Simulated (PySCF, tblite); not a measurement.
# CH19OSi9+, an adsorbate on a surface model as drawn (Si(100) dimer, H partner): infrared bands, NMR shifts, interaction energy and core binding energies, part 2 of 3

tblite 0.8.0 and PySCF 2.14.0. Atoms count from 0, parts from 1.

## 4. Shielding tensors: PBE0/pcSseg-1

The job: settings as JSON, then the geometry in Å.

```
{"job": {"kind": "nmr", "xc": "PBE0", "basis": "pcSseg-1"}, "charge": 1, "multiplicity": 1, "parts": [{"atoms": "0-25", "charge": 0, "multiplicity": 1}, {"atoms": "26-29", "charge": 1, "multiplicity": 1}]}
Si    -2.060150    -0.401282     0.974700
C     -3.889992    -0.626904     1.470094
Si    -1.382057    -1.625716    -0.946290
Si     0.925560    -1.425607    -1.407548
Si     1.350832     0.275441    -2.976383
Si     0.707126     2.319809    -2.069527
Si     1.511783     2.841635     0.055351
Si     1.448729     1.042737     1.575364
Si    -0.677624     0.709137     2.543577
Si     2.104703    -1.000575     0.590778
H     -4.539923    -0.793429     0.611677
H     -4.273590     0.230731     2.021171
H     -3.995489    -1.493458     2.119031
H     -2.237317    -1.115080    -2.036408
H     -1.874675    -2.988209    -0.705182
H      1.292206    -2.744438    -1.952073
H      0.687125    -0.002567    -4.253247
H      2.787218     0.319188    -3.267652
H      0.727338     3.448722    -2.996960
H      2.895074     3.307627    -0.075924
H      0.767715     3.968290     0.635200
H      2.333354     1.351813     2.712473
H     -0.676379    -0.182880     3.713309
H     -1.399170     1.911155     2.986225
H      1.882220    -2.095808     1.544734
H      3.543371    -1.006090     0.318573
O     -2.548958     1.491801    -0.057226
H     -3.476146     1.679581    -0.233539
H     -0.787312     2.139051    -1.843713
H     -2.005793     1.816065    -0.801722
```

Level: GIAO PBE0/pcSseg-1 NMR shielding, non-relativistic, gas phase.

The program printed:

```text
coarse grid: 28568 points
cycle   1  E = -2728.5208347042  dE =  4.788e-01  |g| = 6.413e-01  |ddm| = 5.006e+00
cycle   2  E = -2728.4500311133  dE =  7.080e-02  |g| = 8.579e-01  |ddm| = 1.581e+00
cycle   3  E = -2728.6127378068  dE = -1.627e-01  |g| = 8.033e-02  |ddm| = 9.370e-01
cycle   4  E = -2728.6138560997  dE = -1.118e-03  |g| = 3.317e-02  |ddm| = 1.200e-01
cycle   5  E = -2728.6141230289  dE = -2.669e-04  |g| = 8.789e-03  |ddm| = 5.381e-02
cycle   6  E = -2728.6141431617  dE = -2.013e-05  |g| = 2.493e-03  |ddm| = 1.673e-02
cycle   7  E = -2728.6141451169  dE = -1.955e-06  |g| = 4.485e-04  |ddm| = 4.943e-03
final grid: 231824 points
cycle   8  E = -2728.6793891639  dE = -3.554e-05  |g| = 6.371e-03  |ddm| = 3.259e-02
cycle   9  E = -2728.6793849339  dE =  4.230e-06  |g| = 7.361e-03  |ddm| = 1.127e-02
cycle  10  E = -2728.6793969478  dE = -1.201e-05  |g| = 9.354e-04  |ddm| = 6.488e-03
cycle  11  E = -2728.6793970784  dE = -1.306e-07  |g| = 2.776e-04  |ddm| = 8.525e-04
cycle  12  E = -2728.6793970962  dE = -1.776e-08  |g| = 4.727e-05  |ddm| = 3.594e-04
cycle  13  E = -2728.6793970967  dE = -5.075e-10  |g| = 1.271e-05  |ddm| = 9.235e-05
converged SCF energy = -2728.6793970967

GIAO shielding tensors (ppm)
atom      isotropic    diamagn.    paramagn.     s11        s22        s33       span
  0 Si      77.010     881.612    -804.603   -158.786     29.028    360.786    519.572
  1 C      173.390     253.043     -79.653    149.564    180.454    190.151     40.587
  2 Si     443.274     882.319    -439.044    418.302    437.907    473.614     55.312
  3 Si     480.737     881.640    -400.903    462.741    484.420    495.051     32.310
  4 Si     461.480     880.499    -419.020    448.793    457.115    478.531     29.738
  5 Si     455.924     881.402    -425.478    446.438    456.547    464.788     18.349
  6 Si     463.203     880.327    -417.124    446.680    463.310    479.618     32.938
  7 Si     479.617     881.561    -401.943    466.377    475.099    497.376     30.999
  8 Si     438.031     881.540    -443.508    413.661    437.451    462.983     49.322
  9 Si     463.655     880.977    -417.322    452.979    467.266    470.719     17.740
 10 H       29.948      29.157       0.791     25.412     28.348     36.082     10.670
 11 H       29.955      28.461       1.494     25.556     28.240     36.070     10.514
 12 H       30.297      27.573       2.725     26.364     26.564     37.965     11.601
 13 H       27.527      30.941      -3.415     24.489     25.678     32.414      7.925
 14 H       27.289      30.262      -2.973     22.811     25.165     33.890     11.079
 15 H       27.430      30.009      -2.580     23.078     23.902     35.308     12.230
 16 H       27.541      29.016      -1.475     23.525     24.358     34.739     11.214
 17 H       27.569      29.299      -1.730     24.068     24.542     34.096     10.028
 18 H       27.431      29.316      -1.884     23.062     24.042     35.190     12.127
 19 H       27.501      29.061      -1.561     23.575     24.475     34.451     10.876
 20 H       27.646      29.061      -1.415     23.800     24.962     34.178     10.378
 21 H       27.404      29.829      -2.424     23.169     23.853     35.192     12.023
 22 H       27.345      29.850      -2.505     23.493     24.949     33.592     10.099
 23 H       27.299      29.819      -2.520     23.822     24.886     33.189      9.367
 24 H       27.687      30.294      -2.607     24.111     24.737     34.213     10.102
 25 H       27.519      30.047      -2.527     23.792     24.398     34.367     10.575
 26 O      293.651     394.042    -100.391    244.724    288.576    347.653    102.929
 27 H       29.123      31.160      -2.037     20.267     24.011     43.091     22.824
 28 H       29.332      33.614      -4.282     25.604     28.597     33.795      8.191
 29 H       26.509      32.131      -5.622     15.296     20.329     43.903     28.607

== part 1 alone, relaxed ==
coarse grid: 25624 points
cycle   1  E = -2651.9240124472  dE =  4.069e-01  |g| = 3.487e-01  |ddm| = 4.965e+00
cycle   2  E = -2651.9137246882  dE =  1.029e-02  |g| = 3.849e-01  |ddm| = 7.797e-01
cycle   3  E = -2651.9536956907  dE = -3.997e-02  |g| = 5.884e-02  |ddm| = 5.291e-01
cycle   4  E = -2651.9547150675  dE = -1.019e-03  |g| = 2.021e-02  |ddm| = 1.644e-01
cycle   5  E = -2651.9548556547  dE = -1.406e-04  |g| = 6.446e-03  |ddm| = 5.518e-02
cycle   6  E = -2651.9548678430  dE = -1.219e-05  |g| = 1.190e-03  |ddm| = 1.338e-02
cycle   7  E = -2651.9548683182  dE = -4.752e-07  |g| = 2.627e-04  |ddm| = 2.615e-03
final grid: 204496 points
cycle   8  E = -2652.0047643718  dE = -2.645e-05  |g| = 5.476e-03  |ddm| = 2.900e-02
cycle   9  E = -2652.0047615649  dE =  2.807e-06  |g| = 5.804e-03  |ddm| = 1.105e-02
cycle  10  E = -2652.0047703000  dE = -8.735e-06  |g| = 7.073e-04  |ddm| = 7.238e-03
cycle  11  E = -2652.0047704280  dE = -1.280e-07  |g| = 1.554e-04  |ddm| = 1.322e-03
cycle  12  E = -2652.0047704368  dE = -8.734e-09  |g| = 3.204e-05  |ddm| = 3.601e-04
cycle  13  E = -2652.0047704371  dE = -3.129e-10  |g| = 9.147e-06  |ddm| = 7.914e-05
converged SCF energy = -2652.0047704371

GIAO shielding tensors (ppm)
atom      isotropic    diamagn.    paramagn.     s11        s22        s33       span
  0 Si     425.784     880.687    -454.904    391.483    410.128    475.741     84.258
  1 C      190.786     249.333     -58.547    188.665    190.736    192.958      4.292
  2 Si     447.380     880.691    -433.311    427.387    438.164    476.590     49.203
  3 Si     473.427     880.587    -407.160    458.343    464.226    497.712     39.369
  4 Si     448.696     880.484    -431.788    424.839    445.053    476.197     51.358
  5 Si     479.567     881.036    -401.469    456.880    482.819    499.001     42.121
  6 Si     448.843     880.478    -431.636    425.321    444.991    476.216     50.894
  7 Si     473.289     880.578    -407.289    457.979    464.386    497.503     39.524
  8 Si     447.057     880.675    -433.617    426.924    437.943    476.305     49.381
  9 Si     459.689     879.478    -419.790    448.518    453.762    476.787     28.269
 10 H       31.184      29.746       1.438     25.366     29.085     39.101     13.735
 11 H       31.195      29.713       1.482     25.408     29.037     39.140     13.732
 12 H       31.167      28.938       2.229     25.507     28.397     39.596     14.090
 13 H       27.944      30.434      -2.490     24.104     24.674     35.055     10.951
 14 H       28.024      30.145      -2.120     24.377     25.347     34.349      9.971
 15 H       27.906      30.030      -2.124     23.407     23.856     36.455     13.047
 16 H       27.807      30.144      -2.336     24.004     24.250     35.168     11.165
 17 H       28.007      30.071      -2.064     24.073     25.224     34.726     10.653
 18 H       28.252      30.776      -2.523     23.964     24.499     36.294     12.331
 19 H       28.011      30.070      -2.059     24.075     25.245     34.714     10.639
 20 H       27.807      30.136      -2.329     23.999     24.244     35.178     11.179
 21 H       27.903      30.024      -2.122     23.402     23.857     36.449     13.046
 22 H       28.015      30.129      -2.113     24.362     25.332     34.352      9.990
 23 H       27.941      30.433      -2.492     24.109     24.670     35.044     10.935
 24 H       27.998      29.199      -1.201     24.202     24.618     35.174     10.972
 25 H       27.968      29.265      -1.297     24.101     24.623     35.181     11.080

== part 2 alone, relaxed ==
coarse grid: 2952 points
cycle   1  E = -76.5774140451  dE =  3.634e-01  |g| = 3.174e-01  |ddm| = 1.388e+00
cycle   2  E = -76.5803426026  dE = -2.929e-03  |g| = 3.036e-01  |ddm| = 2.812e-01
cycle   3  E = -76.5945128394  dE = -1.417e-02  |g| = 5.120e-02  |ddm| = 1.378e-01
cycle   4  E = -76.5949300403  dE = -4.172e-04  |g| = 3.671e-03  |ddm| = 2.070e-02
cycle   5  E = -76.5949319879  dE = -1.948e-06  |g| = 2.231e-04  |ddm| = 1.582e-03
final grid: 27328 points
cycle   6  E = -76.6076968861  dE = -9.820e-06  |g| = 1.567e-03  |ddm| = 5.517e-03
cycle   7  E = -76.6076967623  dE =  1.238e-07  |g| = 1.723e-03  |ddm| = 1.219e-03
cycle   8  E = -76.6076972228  dE = -4.605e-07  |g| = 1.400e-04  |ddm| = 7.209e-04
cycle   9  E = -76.6076972259  dE = -3.131e-09  |g| = 1.158e-05  |ddm| = 5.563e-05
cycle  10  E = -76.6076972260  dE = -2.329e-11  |g| = 1.315e-06  |ddm| = 6.442e-06
converged SCF energy = -76.6076972260

GIAO shielding tensors (ppm)
atom      isotropic    diamagn.    paramagn.     s11        s22        s33       span
  0 O      298.147     380.595     -82.448    266.448    313.993    314.000     47.552
  1 H       23.780      24.530      -0.750     16.690     17.376     37.275     20.585
  2 H       23.780      24.530      -0.750     16.689     17.376     37.275     20.585
  3 H       23.777      24.527      -0.750     16.688     17.373     37.270     20.583
```

Wall time 5.8 min (1 thread of Intel Xeon Platinum 8488C, shared host); peak memory 2.2 GiB.

Shifts follow as δ = σ(reference) − σ, with reference shieldings (ppm) from runs at the same level and on the same kind of geometry: 1H TMS 31.72, 13C TMS 186.9, 29Si TMS 349.2, 17O H2O 336.1. The references are single molecules in the gas phase, so shifts against H2O, NH3, PH3, H3PO4 or CFCl3 are not on the usual liquid scales and can be off by tens of ppm. Each atom is listed at this fixed geometry, with no averaging over motion; a spectrum would average atoms that exchange fast.

```tsv
atoms	σ (ppm)	δ (ppm)
C1	173.4	13.5
H29	26.51	5.21
H14	27.29	4.43
H23	27.30	4.42
H22	27.34	4.37
H21	27.40	4.31
H15	27.43	4.29
H18	27.43	4.29
H19	27.50	4.22
H25	27.52	4.20
H13	27.53	4.19
H16	27.54	4.18
H17	27.57	4.15
H20	27.65	4.07
H24	27.69	4.03
H27	29.12	2.59
H28	29.33	2.38
H10	29.95	1.77
H11	29.96	1.76
H12	30.30	1.42
Si0	77.0	272.1
Si8	438.0	-88.9
Si2	443.3	-94.1
Si5	455.9	-106.8
Si4	461.5	-112.3
Si6	463.2	-114.0
Si9	463.7	-114.5
Si7	479.6	-130.5
Si3	480.7	-131.6
O26	293.7	42.4
```

Charges from the same density, by scheme (e):

```tsv
atoms	Mulliken	IAO	Hirshfeld	ESP fit
Si0	0.40	0.62	0.36	0.52
C1	-0.61	-0.69	-0.19	-0.74
Si2	0.11	0.17	0.16	0.12
Si3	-0.24	0.03	0.10	0.00
Si4	0.12	0.20	0.17	0.15
Si5	0.04	0.18	0.17	0.14
Si6	0.10	0.18	0.16	0.14
Si7	-0.25	0.03	0.10	-0.04
Si8	0.15	0.20	0.17	0.18
Si9	0.10	0.18	0.15	0.03
O26	-0.44	-0.59	-0.16	-0.78
```

Mayer bond orders: Si0–C1 1.00, Si0–Si2 0.83, Si2–Si3 0.81, Si3–Si4 0.84, Si4–Si5 0.85, Si5–Si6 0.85, Si6–Si7 0.84, Si7–Si8 0.84, Si7–Si9 0.83, Si8–Si0 0.82, Si9–Si3 0.84.

Ring of atoms Si0, Si2, Si3, Si7, Si8, Si9: NICS(0) -1.1, NICS(1) -1.5, NICS(1)zz 2.9 ppm (means of both faces).

Ring of atoms Si3, Si4, Si5, Si6, Si7, Si9: NICS(0) -2.1, NICS(1) -1.8, NICS(1)zz 3.4 ppm (means of both faces).

## 5. Interaction energy: PBE0-D3(BJ)/def2-SVP

The job, as its differences from that of step 4:

```diff
@@ -1,2 +1,2 @@
-{"job": {"kind": "nmr", "xc": "PBE0", "basis": "pcSseg-1"}, "charge": 1, "multiplicity": 1, "parts": [{"atoms": "0-25", "charge": 0, "multiplicity": 1}, {"atoms": "26-29", "charge": 1, "multiplicity": 1}]}
+{"job": {"kind": "inter", "xc": "PBE0", "basis": "def2-SVP", "disp": "d3bj", "pairs": false}, "charge": 1, "multiplicity": 1, "parts": [{"atoms": "0-25", "charge": 0, "multiplicity": 1}, {"atoms": "26-29", "charge": 1, "multiplicity": 1}]}
 Si    -2.060150    -0.401282     0.974700
```

With the program's defaults for keys left out, this is: PBE0-D3(BJ)/def2-SVP interaction energy, counterpoise and uncorrected, gas phase.

The program printed:

```text
part 1, own basis, geometry of the cluster
coarse grid: 25624 points
cycle   1  E = -2650.6818332849  dE =  2.677e-01  |g| = 4.417e-01  |ddm| = 5.024e+00
cycle   2  E = -2650.0977968033  dE =  5.840e-01  |g| = 1.076e+00  |ddm| = 2.723e+00
cycle   3  E = -2650.7797768901  dE = -6.820e-01  |g| = 1.831e-01  |ddm| = 2.416e+00
cycle   4  E = -2650.6957588194  dE =  8.402e-02  |g| = 3.978e-01  |ddm| = 1.133e+00
cycle   5  E = -2650.7917524249  dE = -9.599e-02  |g| = 5.980e-02  |ddm| = 7.780e-01
cycle   6  E = -2650.7909797813  dE =  7.726e-04  |g| = 6.543e-02  |ddm| = 9.536e-02
cycle   7  E = -2650.7927031960  dE = -1.723e-03  |g| = 3.611e-02  |ddm| = 6.378e-02
cycle   8  E = -2650.7934218283  dE = -7.186e-04  |g| = 9.565e-03  |ddm| = 5.826e-02
cycle   9  E = -2650.7934734418  dE = -5.161e-05  |g| = 8.384e-04  |ddm| = 2.129e-02
cycle  10  E = -2650.7934737702  dE = -3.284e-07  |g| = 2.758e-04  |ddm| = 2.659e-03
final grid: 204496 points
cycle  11  E = -2651.1185001331  dE = -1.687e-05  |g| = 4.820e-03  |ddm| = 4.180e-02
cycle  12  E = -2651.1184310816  dE =  6.905e-05  |g| = 1.213e-02  |ddm| = 2.822e-02
cycle  13  E = -2651.1184191048  dE =  1.198e-05  |g| = 1.225e-02  |ddm| = 5.003e-02
cycle  14  E = -2651.1185071510  dE = -8.805e-05  |g| = 2.823e-04  |ddm| = 2.653e-02
cycle  15  E = -2651.1185071877  dE = -3.669e-08  |g| = 1.102e-04  |ddm| = 6.905e-04
cycle  16  E = -2651.1185071932  dE = -5.511e-09  |g| = 2.772e-05  |ddm| = 4.689e-04
cycle  17  E = -2651.1185071935  dE = -3.101e-10  |g| = 1.062e-05  |ddm| = 7.466e-05
converged SCF energy = -2651.1185071935

part 2, own basis, geometry of the cluster
coarse grid: 2952 points
cycle   1  E = -76.1506759469  dE =  4.569e-01  |g| = 6.725e-01  |ddm| = 1.503e+00
cycle   2  E = -74.7561243540  dE =  1.395e+00  |g| = 1.957e+00  |ddm| = 2.089e+00
cycle   3  E = -76.2305932803  dE = -1.474e+00  |g| = 3.010e-01  |ddm| = 1.980e+00
cycle   4  E = -75.8431469660  dE =  3.874e-01  |g| = 1.121e+00  |ddm| = 1.506e+00
cycle   5  E = -76.2790359671  dE = -4.359e-01  |g| = 5.971e-02  |ddm| = 1.246e+00
cycle   6  E = -75.9016013503  dE =  3.774e-01  |g| = 1.042e+00  |ddm| = 1.165e+00
cycle   7  E = -76.0832252487  dE = -1.816e-01  |g| = 7.912e-01  |ddm| = 3.022e-01
cycle   8  E = -76.1497272436  dE = -6.650e-02  |g| = 6.568e-01  |ddm| = 1.286e-01
cycle   9  E = -76.2610318895  dE = -1.113e-01  |g| = 2.827e-01  |ddm| = 3.363e-01
cycle  10  E = -76.2828328069  dE = -2.180e-02  |g| = 8.945e-02  |ddm| = 1.715e-01
cycle  11  E = -76.2852275497  dE = -2.395e-03  |g| = 1.820e-03  |ddm| = 8.135e-02
cycle  12  E = -76.2852166120  dE =  1.094e-05  |g| = 7.511e-03  |ddm| = 1.575e-02
cycle  13  E = -76.2852337608  dE = -1.715e-05  |g| = 2.580e-03  |ddm| = 5.013e-03
cycle  14  E = -76.2852360602  dE = -2.299e-06  |g| = 2.429e-04  |ddm| = 2.606e-03
final grid: 27328 points
cycle  15  E = -76.2995785394  dE =  2.380e-05  |g| = 1.050e-02  |ddm| = 1.481e-02
cycle  16  E = -76.2982075771  dE =  1.371e-03  |g| = 6.663e-02  |ddm| = 7.487e-02
cycle  17  E = -76.2996112091  dE = -1.404e-03  |g| = 1.543e-03  |ddm| = 6.718e-02
cycle  18  E = -76.2996121056  dE = -8.965e-07  |g| = 3.978e-04  |ddm| = 2.155e-03
cycle  19  E = -76.2996121698  dE = -6.420e-08  |g| = 2.776e-04  |ddm| = 1.048e-03
cycle  20  E = -76.2996121956  dE = -2.579e-08  |g| = 1.248e-04  |ddm| = 3.646e-04
cycle  21  E = -76.2996122014  dE = -5.873e-09  |g| = 1.826e-05  |ddm| = 1.840e-04
cycle  22  E = -76.2996122015  dE = -8.782e-11  |g| = 6.393e-06  |ddm| = 1.174e-05
converged SCF energy = -76.2996122015

part 1, own basis, relaxed alone
coarse grid: 25624 points
cycle   1  E = -2650.9030532768  dE =  3.616e-01  |g| = 3.154e-01  |ddm| = 5.051e+00
cycle   2  E = -2650.8935290874  dE =  9.524e-03  |g| = 3.577e-01  |ddm| = 7.194e-01
cycle   3  E = -2650.9308662481  dE = -3.734e-02  |g| = 5.289e-02  |ddm| = 4.684e-01
cycle   4  E = -2650.9316834735  dE = -8.172e-04  |g| = 2.517e-02  |ddm| = 1.420e-01
cycle   5  E = -2650.9319201945  dE = -2.367e-04  |g| = 3.709e-03  |ddm| = 4.871e-02
cycle   6  E = -2650.9319248261  dE = -4.632e-06  |g| = 1.321e-03  |ddm| = 8.228e-03
final grid: 204496 points
cycle   7  E = -2651.2558015580  dE = -1.628e-05  |g| = 5.468e-03  |ddm| = 3.977e-02
cycle   8  E = -2651.2557948906  dE =  6.667e-06  |g| = 7.082e-03  |ddm| = 1.565e-02
cycle   9  E = -2651.2558105337  dE = -1.564e-05  |g| = 3.061e-04  |ddm| = 9.626e-03
cycle  10  E = -2651.2558105692  dE = -3.542e-08  |g| = 1.136e-04  |ddm| = 7.714e-04
cycle  11  E = -2651.2558105742  dE = -5.024e-09  |g| = 2.437e-05  |ddm| = 2.305e-04
cycle  12  E = -2651.2558105744  dE = -2.001e-10  |g| = 9.627e-06  |ddm| = 5.555e-05
converged SCF energy = -2651.2558105744

part 2, own basis, relaxed alone
coarse grid: 2952 points
cycle   1  E = -76.5315675340  dE =  3.521e-01  |g| = 3.138e-01  |ddm| = 1.567e+00
cycle   2  E = -76.5346546332  dE = -3.087e-03  |g| = 2.959e-01  |ddm| = 3.417e-01
cycle   3  E = -76.5493710641  dE = -1.472e-02  |g| = 4.812e-02  |ddm| = 1.739e-01
cycle   4  E = -76.5497651416  dE = -3.941e-04  |g| = 3.411e-03  |ddm| = 2.527e-02
cycle   5  E = -76.5497669867  dE = -1.845e-06  |g| = 9.294e-05  |ddm| = 1.870e-03
final grid: 27328 points
cycle   6  E = -76.5623454817  dE = -1.081e-05  |g| = 1.099e-03  |ddm| = 6.803e-03
cycle   7  E = -76.5623454584  dE =  2.332e-08  |g| = 1.153e-03  |ddm| = 1.140e-03
cycle   8  E = -76.5623456855  dE = -2.271e-07  |g| = 1.094e-04  |ddm| = 6.451e-04
cycle   9  E = -76.5623456875  dE = -2.073e-09  |g| = 1.174e-05  |ddm| = 5.942e-05
cycle  10  E = -76.5623456876  dE = -2.501e-11  |g| = 6.484e-07  |ddm| = 8.015e-06
converged SCF energy = -76.5623456876

cluster
final grid: 231824 points
cycle   1  E = -2727.6695487104  dE = -3.543e-01  |g| = 6.802e-01  |ddm| = 2.984e+00
cycle   2  E = -2727.6548323201  dE =  1.472e-02  |g| = 6.854e-01  |ddm| = 2.642e+00
cycle   3  E = -2727.8761045877  dE = -2.213e-01  |g| = 9.384e-02  |ddm| = 1.471e+00
cycle   4  E = -2727.8786375964  dE = -2.533e-03  |g| = 5.712e-02  |ddm| = 2.380e-01
cycle   5  E = -2727.8797186959  dE = -1.081e-03  |g| = 1.312e-02  |ddm| = 8.950e-02
cycle   6  E = -2727.8797668457  dE = -4.815e-05  |g| = 2.760e-03  |ddm| = 1.823e-02
cycle   7  E = -2727.8797692492  dE = -2.403e-06  |g| = 5.616e-04  |ddm| = 4.533e-03
cycle   8  E = -2727.8797693323  dE = -8.313e-08  |g| = 2.654e-04  |ddm| = 1.142e-03
cycle   9  E = -2727.8797693559  dE = -2.357e-08  |g| = 5.575e-05  |ddm| = 4.503e-04
cycle  10  E = -2727.8797693569  dE = -1.019e-09  |g| = 1.421e-05  |ddm| = 1.003e-04
cycle  11  E = -2727.8797693570  dE = -7.458e-11  |g| = 4.584e-06  |ddm| = 3.064e-05
converged SCF energy = -2727.8797693570

part 1 in the basis of the cluster
final grid: 231824 points
cycle   1  E = -2651.1208650496  dE = -2.337e-03  |g| = 5.798e-03  |ddm| = 4.865e-01
cycle   2  E = -2651.1208058361  dE =  5.921e-05  |g| = 1.222e-02  |ddm| = 5.745e-02
cycle   3  E = -2651.1208138138  dE = -7.978e-06  |g| = 1.168e-02  |ddm| = 5.660e-02
cycle   4  E = -2651.1208933535  dE = -7.954e-05  |g| = 1.749e-03  |ddm| = 3.026e-02
cycle   5  E = -2651.1208946392  dE = -1.286e-06  |g| = 2.991e-04  |ddm| = 4.722e-03
cycle   6  E = -2651.1208946714  dE = -3.214e-08  |g| = 9.051e-05  |ddm| = 6.381e-04
cycle   7  E = -2651.1208946745  dE = -3.144e-09  |g| = 2.940e-05  |ddm| = 2.548e-04
cycle   8  E = -2651.1208946749  dE = -3.847e-10  |g| = 6.337e-06  |ddm| = 6.666e-05
converged SCF energy = -2651.1208946749

part 2 in the basis of the cluster
final grid: 231824 points
cycle   1  E = -76.3033360432  dE = -3.730e-03  |g| = 1.516e-02  |ddm| = 4.210e-01
cycle   2  E = -76.3021378012  dE =  1.198e-03  |g| = 6.456e-02  |ddm| = 7.789e-02
cycle   3  E = -76.3033821073  dE = -1.244e-03  |g| = 8.861e-03  |ddm| = 7.824e-02
cycle   4  E = -76.3034053973  dE = -2.329e-05  |g| = 3.391e-03  |ddm| = 1.460e-02
cycle   5  E = -76.3034097420  dE = -4.345e-06  |g| = 1.181e-04  |ddm| = 4.114e-03
cycle   6  E = -76.3034097500  dE = -7.924e-09  |g| = 2.879e-04  |ddm| = 7.921e-04
cycle   7  E = -76.3034097850  dE = -3.504e-08  |g| = 8.822e-05  |ddm| = 5.296e-04
cycle   8  E = -76.3034097881  dE = -3.080e-09  |g| = 1.133e-05  |ddm| = 1.815e-04
cycle   9  E = -76.3034097881  dE = -4.226e-11  |g| = 1.723e-06  |ddm| = 1.033e-05
converged SCF energy = -76.3034097881

Interaction energy (kcal/mol)
  counterpoise     -288.260
  uncorrected      -292.132
  dispersion part    -2.452
  deformation       252.937
  binding           -35.323

Decomposition of the uncorrected value (kcal/mol)
  electrostatic     -46.236
  Pauli             110.772
  orbital          -354.216
  dispersion         -2.452

Charge of each part in the cluster: 0.443 0.557
```

Run time: 3.8 min. Hardware: 1 thread of Intel Xeon Platinum 8488C, shared host; peak memory 1.1 GiB.

Contacts at this geometry (a selection, picked against the atoms' radii; other short pairs can be missing):

```tsv
atoms	distance (Å)	kind (by distance and angle)	angle (°)
Si5···H28	1.52	bonding distance	–
Si0···O26	2.21	inside the van der Waals sum	–
```

The decomposition goes in steps from the parts' own densities: electrostatics between them unchanged, then the rise on making their orbitals orthogonal (called Pauli here; it holds the exchange-correlation between the parts too, so it can be small or negative at long range), then orbital relaxation, then the dispersion term. Charges of the parts share the cluster's density out in proportion to the parts' own densities.

The SCF energies in the log hold no dispersion term; the tabulated energies do.

The parts:

```tsv
part	SMILES	deformation (kcal/mol)	HOMO alone (eV)	charge in the cluster (e)
1	C[Si]12[SiH2][SiH]3[SiH2][SiH]([SiH2][SiH]1[SiH2]3)[SiH2]2	88.11	-7.29	0.443
2	[OH3+]	164.8	-20.60	0.557
```

1.33 electrons are displaced on forming the cluster; the change lies nearest to H28 26 %; O26 14 %; Si0 11 %; Si5 6 %.

At this geometry H28 has moved to Si5 of another part (1.52 Å), so this energy is mostly that of cutting a chemical bond between strained fragments, not an intermolecular interaction.

[end of part 2 of 3]
